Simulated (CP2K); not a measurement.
# CH6BFSSi (SMILES B[SiH](F)SC) at MNDO, part 2 of 2

CP2K 2026.2. The steps go on from the part before.

## 3. The doublet anion at the same level

molecule.inp reads:

```
&GLOBAL
 PROJECT molecule
 RUN_TYPE ENERGY_FORCE
 PRINT_LEVEL MEDIUM
&END GLOBAL

&FORCE_EVAL
 METHOD QUICKSTEP
 &DFT
  CHARGE -1
  MULTIPLICITY 2
  UKS T
  &QS
   METHOD MNDO
   EPS_DEFAULT 1.0E-10
   &SE
    &COULOMB
     CUTOFF [angstrom] 50
     RC_RANGE [angstrom] 0
    &END COULOMB
    &EXCHANGE
     CUTOFF [angstrom] 50
     RC_RANGE [angstrom] 0
    &END EXCHANGE
   &END SE
  &END QS
  &POISSON
   PERIODIC NONE
   POISSON_SOLVER ANALYTIC
  &END POISSON
  &SCF
   SCF_GUESS ATOMIC
   EPS_SCF 1.0E-06
   MAX_SCF 40
   &OT ON
    MINIMIZER DIIS
    PRECONDITIONER FULL_SINGLE_INVERSE
   &END OT
   &OUTER_SCF
    EPS_SCF 1.0E-06
    MAX_SCF 8
   &END OUTER_SCF
  &END SCF
  &PRINT
   &MOMENTS
    PERIODIC F
    REFERENCE COM
    MAX_MOMENT 1
   &END MOMENTS
   &MO_CUBES
    NLUMO 1
    NHOMO -1
    WRITE_CUBE F
   &END MO_CUBES
   &HIRSHFELD OFF
   &END HIRSHFELD
  &END PRINT
 &END DFT
 &SUBSYS
  &CELL
   ABC [angstrom] 13.7 14.5 14.4
   PERIODIC NONE
  &END CELL
  &COORD
   B      5.895300     8.520100     7.590650
   Si     6.158700     6.885900     6.653150
   F      5.970200     7.136500     4.979850
   S      8.225900     6.192700     7.076750
   C      7.786600     5.741000     8.791450
   H      6.540500     9.512100     7.363050
   H      5.000300     8.649100     8.373450
   H      5.214100     5.907700     7.085850
   H      7.487400     6.669300     9.420150
   H      8.699700     5.325000     9.298250
   H      6.967000     4.987900     8.872850
  &END COORD
 &END SUBSYS
 &PRINT
  &FORCES ON
  &END FORCES
 &END PRINT
&END FORCE_EVAL
```

On the command line:

```sh
$ OMP_NUM_THREADS=1 cp2k.psmp molecule.inp > molecule.out
```

Output:

```text
CP2K| version string:                                       CP2K version 2026.2
 CP2K| Input file name                                              molecule.inp

 GLOBAL| Basis set file name                                           BASIS_SET
 GLOBAL| Potential file name                                           POTENTIAL
 GLOBAL| Coordinate file name                                      __STD_INPUT__
 GLOBAL| Method name                                                        CP2K
 GLOBAL| Project name                                                   molecule
 GLOBAL| Run type                                                   ENERGY_FORCE
 GLOBAL| FFT library                                                       FFTW3
 GLOBAL| Diagonalization library                                       ScaLAPACK
 GLOBAL| Global print level                                               MEDIUM
 GLOBAL| Total number of message passing processes                             1
 GLOBAL| Number of threads for this process                                    1
 GLOBAL| CPU model name                                                  UNKNOWN

 CELL| Volume [angstrom^3]:                                          2860.560000
 CELL| Vector a [angstrom]:      13.700     0.000     0.000   |a| =    13.700000
 CELL| Vector b [angstrom]:       0.000    14.500     0.000   |b| =    14.500000
 CELL| Vector c [angstrom]:       0.000     0.000    14.400   |c| =    14.400000
 CELL| Angle (b,c), alpha [degree]:                                    90.000000
 CELL| Angle (a,c), beta  [degree]:                                    90.000000
 CELL| Angle (a,b), gamma [degree]:                                    90.000000
 CELL| Numerically orthorhombic:                                             YES
 CELL| Periodicity                                                          NONE

 GENERATE|  Preliminary Number of Bonds generated:                             0
 GENERATE|  Achieved consistency in connectivity generation.

                                   2008 - 2015

 SEMIEMPIRICAL|                             Coulomb Integral cutoff/taper values
 SEMIEMPIRICAL| Cutoff [a.u.]                                             94.486
 SEMIEMPIRICAL| Taper  [a.u.]                                             94.486
 SEMIEMPIRICAL| Range  [a.u.]                                              0.000

 SEMIEMPIRICAL|                            Exchange Integral cutoff/taper values
 SEMIEMPIRICAL| Cutoff [a.u.]                                             94.486
 SEMIEMPIRICAL| Taper  [a.u.]                                             94.486
 SEMIEMPIRICAL| Range  [a.u.]                                              0.000

 ATOMIC KIND INFORMATION

  1. Atomic kind: B                                     Number of atoms:       1

     Orbital Basis Set                                              Boron_STO-6G

       Number of orbital shell sets:                                           2
       Number of orbital shells:                                               2
       Number of primitive Cartesian functions:                               12
       Number of Cartesian basis functions:                                    4
       Number of spherical basis functions:                                    4
       Norm type:                                                              2

     AE Potential information for                                          Boron
       Gaussian exponent of the core charge distribution:               2.974420
       Electronic configuration (s p d ...):                       2   1   0   0

  2. Atomic kind: Si                                    Number of atoms:       1

     Orbital Basis Set                                            Silicon_STO-6G

       Number of orbital shell sets:                                           2
       Number of orbital shells:                                               2
       Number of primitive Cartesian functions:                               12
       Number of Cartesian basis functions:                                    4
       Number of spherical basis functions:                                    4
       Norm type:                                                              2

     AE Potential information for                                        Silicon
       Gaussian exponent of the core charge distribution:               1.623245
       Electronic configuration (s p d ...):                       2   2   0   0

  3. Atomic kind: F                                     Number of atoms:       1

     Orbital Basis Set                                           Fluorine_STO-6G

       Number of orbital shell sets:                                           2
       Number of orbital shells:                                               2
       Number of primitive Cartesian functions:                               12
       Number of Cartesian basis functions:                                    4
       Number of spherical basis functions:                                    4
       Norm type:                                                              2

     AE Potential information for                                       Fluorine
       Gaussian exponent of the core charge distribution:               3.858025
       Electronic configuration (s p d ...):                       2   5   0   0

  4. Atomic kind: S                                     Number of atoms:       1

     Orbital Basis Set                                             Sulfur_STO-6G

[... 129 lines left out ...]
  Step     Update method      Time    Convergence         Total energy    Change
[... 14 lines left out ...]
  Total energy [eV]:                                        -1079.86434042707992
[... 2 lines left out ...]
  Heat of formation [kcal/mol]:                               -65.13771495884691
[... 1 line left out ...]
  outer SCF iter =    1 RMS gradient =   0.16E-02 energy =        -39.6842860370
[... 11 lines left out ...]
  ----------------------------------- OT ---------------------------------------

  Step     Update method      Time    Convergence         Total energy    Change
  ------------------------------------------------------------------------------
     1 OT DIIS     0.80E-01    0.1     0.00538130       -39.6856932435 -1.41E-03
     2 OT DIIS     0.80E-01    0.0     0.00471107       -39.6874405493 -1.75E-03
     3 OT DIIS     0.80E-01    0.0     0.00262848       -39.6928299762 -5.39E-03
[... 36 lines of this table left out ...]
    40 OT DIIS     0.80E-01    0.0     0.00001969       -39.7135135905 -2.34E-07

  Leaving inner SCF loop after reaching    40 steps.

  Core-core repulsion energy [eV]:                           1898.67247141761345
  Core Hamiltonian energy [eV]:                             -1773.70430090347304
  Two-electron integral energy [eV]:                        -2411.25566623744407
  Electronic energy [eV]:                                   -2979.33213402219508

  Total energy [eV]:                                        -1080.65966260458163

  Atomic reference energy [eV]:                              1077.03970198948423
  Heat of formation [kcal/mol]:                               -83.47828152801404

  outer SCF iter =    2 RMS gradient =   0.20E-04 energy =        -39.7135135905

  ----------------------------------- OT ---------------------------------------
  Minimizer      : DIIS                : direct inversion
                                         in the iterative subspace
                                         using   7 DIIS vectors
                                         safer DIIS on
  Preconditioner : FULL_SINGLE_INVERSE : inversion of
                                         H + eS - 2*(Sc)(c^T*H*c+const)(Sc)^T
  Precond_solver : DEFAULT
  stepsize       :    0.08000000                  energy_gap     :    0.08000000
  eps_taylor     :   0.10000E-15                  max_taylor     :             4
  ----------------------------------- OT ---------------------------------------

  Step     Update method      Time    Convergence         Total energy    Change
  ------------------------------------------------------------------------------
     1 OT DIIS     0.80E-01    0.1     0.00002082       -39.7135137209 -1.30E-07
     2 OT DIIS     0.80E-01    0.0     0.00002028       -39.7135137485 -2.76E-08
     3 OT DIIS     0.80E-01    0.0     0.00001754       -39.7135139516 -2.03E-07
[... 16 lines of this table left out ...]
    20 OT DIIS     0.80E-01    0.0     0.00000091       -39.7135149081 -2.36E-09

  *** SCF run converged in    20 steps ***

  Core-core repulsion energy [eV]:                           1898.67247141761345
  Core Hamiltonian energy [eV]:                             -1773.68908327511781
  Two-electron integral energy [eV]:                        -2411.28617320135527
  Electronic energy [eV]:                                   -2979.33216987579544

  Total energy [eV]:                                        -1080.65969845818199

  Atomic reference energy [eV]:                              1077.03970198948423
  Heat of formation [kcal/mol]:                               -83.47910833174497

  outer SCF iter =    3 RMS gradient =   0.91E-06 energy =        -39.7135149081
  outer SCF loop converged in   3 iterations or  100 steps

 POPULATION ANALYSIS

 # Atom  Element  Kind  Atomic population (alpha,beta)   Net charge  Spin moment
      1     B        1           2.254841     1.465157    -0.719998     0.789684
      2     Si       2           1.417187     1.268255     1.314559     0.148932
      3     F        3           3.773659     3.765376    -0.539035     0.008282
[... 7 lines of this table left out ...]
     11     H        6           0.512333     0.512372    -0.024706    -0.000039
 # Total charge and spin        16.000000    15.000000    -1.000000

 SE_DIPOLE| Dipole type                                             non-periodic
 SE_DIPOLE| Moment [a.u.]          -0.25361100       1.86415321      -0.02451096
 SE_DIPOLE| Moment [Debye]         -0.64461481       4.73820439      -0.06230065
 SE_DIPOLE| Derivative [a.u.]       0.00000000       0.00000000       0.00000000

 *** WARNING in qs_scf_post_se.F:140 :: Printing of MO cube files not ***
 *** implemented for Semi-Empirical method.                           ***

 ENERGY| Total FORCE_EVAL ( QS ) energy [hartree]            -39.713514908558672

 FORCES| Atomic forces [hartree/bohr]
 FORCES|   Atom     x               y               z               |f|
 FORCES|      1  3.21421673E-05 -8.16154811E-03 -1.11217031E-02   1.37950781E-02
 FORCES|      2 -1.23976778E-02  5.12706319E-02 -2.96028169E-02   6.04872456E-02
 FORCES|      3  1.24544752E-02 -2.05476662E-02  5.48368097E-02   5.98698274E-02
[... 8 lines of this table left out ...]
 FORCES| Sum    -4.51028104E-16  1.24900090E-16  9.78384040E-16
 FORCES| Total atomic force                                       1.08455600E-15

 MEMORY| Estimated peak process memory [MiB]                                 139

 -------------------------------------------------------------------------------
 ----                             MULTIGRID INFO                            ----
 -------------------------------------------------------------------------------
 total grid count     :          4422              cutoff [a.u.]            1.00

 -------------------------------------------------------------------------------
 -                                                                             -
 -                                T I M I N G                                  -
 -                                                                             -
 -------------------------------------------------------------------------------
 SUBROUTINE                       CALLS  ASD         SELF TIME        TOTAL TIME
                                MAXIMUM       AVERAGE  MAXIMUM  AVERAGE  MAXIMUM
 CP2K                                 1  1.0    0.004    0.004    2.145    2.145
 qs_forces                            1  2.0    0.000    0.000    2.134    2.134
 qs_energies                          1  3.0    0.000    0.000    2.129    2.129
 scf_env_do_scf                       1  4.0    0.000    0.000    2.124    2.124
 scf_env_do_scf_inner_loop          100  5.0    0.006    0.006    2.077    2.077
 qs_scf_new_mos                     100  6.0    0.001    0.001    1.901    1.901
 qs_scf_loop_do_ot                  100  7.0    0.001    0.001    1.901    1.901
 ot_scf_mini                        100  8.0    0.002    0.002    1.811    1.811
 dbcsr_multiply_generic            4313 11.2    0.106    0.106    1.636    1.636
 ot_mini                            100  9.0    0.001    0.001    1.267    1.267
 qs_ot_get_derivative               200 10.0    0.001    0.001    1.063    1.063
 make_m2s                          8626 12.2    0.051    0.051    0.671    0.671
 multiply_cannon                   4313 12.2    0.267    0.267    0.462    0.462
 qs_ot_get_derivative_diag          114 11.0    0.002    0.002    0.447    0.447
 qs_ot_get_p                        206  8.9    0.001    0.001    0.386    0.386
 -------------------------------------------------------------------------------

 -------------------------------------------------------------------------------
```

Run time: 2.5 s. Hardware: 1 thread of Arm Neoverse N1, shared host; peak memory 0.14 GiB.

## 4. Results

The summary covers parts 1 to 2.

Level: MNDO.

| quantity | value |
| --- | --- |
| singlet CH6BFSSi: total energy | -39.68079 Eh |
| singlet CH6BFSSi: dipole moment | 3.10 D |
| singlet CH6BFSSi: heat of formation at this unrelaxed shape | -62.9 kcal/mol |
| singlet CH6BFSSi: largest force on an atom | 4.261 eV/Å |
| doublet anion: total energy | -39.71351 Eh |
| doublet anion: heat of formation at this unrelaxed shape | -83.5 kcal/mol |
| doublet anion: largest force on an atom | 3.915 eV/Å |
| vertical electron affinity (to the doublet anion) | 0.890 eV |

In words: At fixed nuclei the extra electron is bound by 0.89 eV (85.9 kJ/mol). The largest force (singlet CH6BFSSi) is 4.26 eV/Å: the shape isn't a stationary point for this species at this level. A minimal valence basis can't be trusted even for the sign of an electron affinity.
